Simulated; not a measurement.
# BBrH2: active-space calculation from a Python script

Wanted for BBrH2: an active-space calculation. SMILES: BBr.

Computed with the Python package of the program. Level of theory: SC-NEVPT2/def2-SVP.

**1. The system**

Bond lengths: B1–Br2 1.940 Å, B1–H3 1.220 Å, B1–H4 1.231 Å. Angles: Br2–B1–H3 124.4°, Br2–B1–H4 118.0°, H3–B1–H4 117.6°.

No structure file is read: the coordinates are typed or built in the script.

**2. Script**

Contents of cas.py:

```python
"""Active-space calculation on BBrH2."""

import warnings

import dft as az
from ase import Atoms


def main() -> None:
    warnings.simplefilter("ignore", az.DeckWarning)

    atoms = Atoms(["B", "Br", "H", "H"], positions=[
        [-0.1374, -0.0102, -0.0834],
        [1.5478, -0.3555, 0.8146],
        [-1.1798, -0.5956, 0.1592],
        [-0.1751, 0.901, -0.9107],
    ])
    mol = az.Crystal.molecule_from_ase(atoms)

    base = mol.calculation()
    base = base.basis(gaussian="def2-SVP")
    base = base.correlation(active_electrons=4, active_orbitals=4)
    for method in ["sc_nevpt2"]:
        rep = (base if method is None else base.correlation(method)).run().report
        space = rep["configurations"]
        state = space["states"][0]
        print(method or "casscf", f"total {rep['free_energy_ev'] / 27.211386246:.6f} Ha, active-space state {state['energy']['hartree']:.6f} Ha, mean field {rep['reference_energy_ev'] / 27.211386246:.6f} Ha")
        print("  determinants", state["n_determinants"], " natural occupations", [round(n, 3) for n in space["natural_occupations"]])
    print("effectively unpaired electrons, sum of min(n, 2 - n):", round(sum(min(n, 2 - n) for n in space["natural_occupations"]), 3))


if __name__ == "__main__":
    main()
```

**3. The input behind the calls**

The package turns the script's settings into the engine's input:

```yaml
crystal:
  periodic: [false, false, false]
  atoms:
    - { symbol: B, position_ang: [-0.1374, -0.0102, -0.0834] }
    - { symbol: Br, position_ang: [1.5478, -0.3555, 0.8146] }
    - { symbol: H, position_ang: [-1.1798, -0.5956, 0.1592] }
    - { symbol: H, position_ang: [-0.1751, 0.901, -0.9107] }
basis:
  gaussian:
    orbitals: def2-SVP
correlation:
  method: sc_nevpt2
  active_space:
    window:
      electrons: 4
      orbitals: 4
```

**4. The run**

Launch:

```sh
$ python cas.py
```

The log of the run:

```text
sc_nevpt2 total -2598.259329 Ha, active-space state -2597.972653 Ha, mean field -2597.942599 Ha
  determinants 36  natural occupations [1.983, 1.973, 0.025, 0.019]
effectively unpaired electrons, sum of min(n, 2 - n): 0.088
```

Run time: 2.9 s. Hardware: 1 thread of Arm Neoverse V2, shared host; peak memory 0.18 GiB.

**5. Size and end state of the run**

From the engine's report, whether the script printed it or not:

```csv
item,value
SCF cycles in all,12
orbitals,56
total energy (eV),-70702.23818
```

**6. Outcome**

```
           quantity                       value
       total energy              -70702.2382 eV
natural occupations  1.983, 1.973, 0.025, 0.019
```

What this shows: The natural occupations stay near whole numbers, so one determinant describes the state well. The geometry is a force-field or estimated start, not a minimum of this method, and the basis set is short of its limit. The active space starts as a window about the frontier orbitals and is then optimised, not chosen by chemistry.
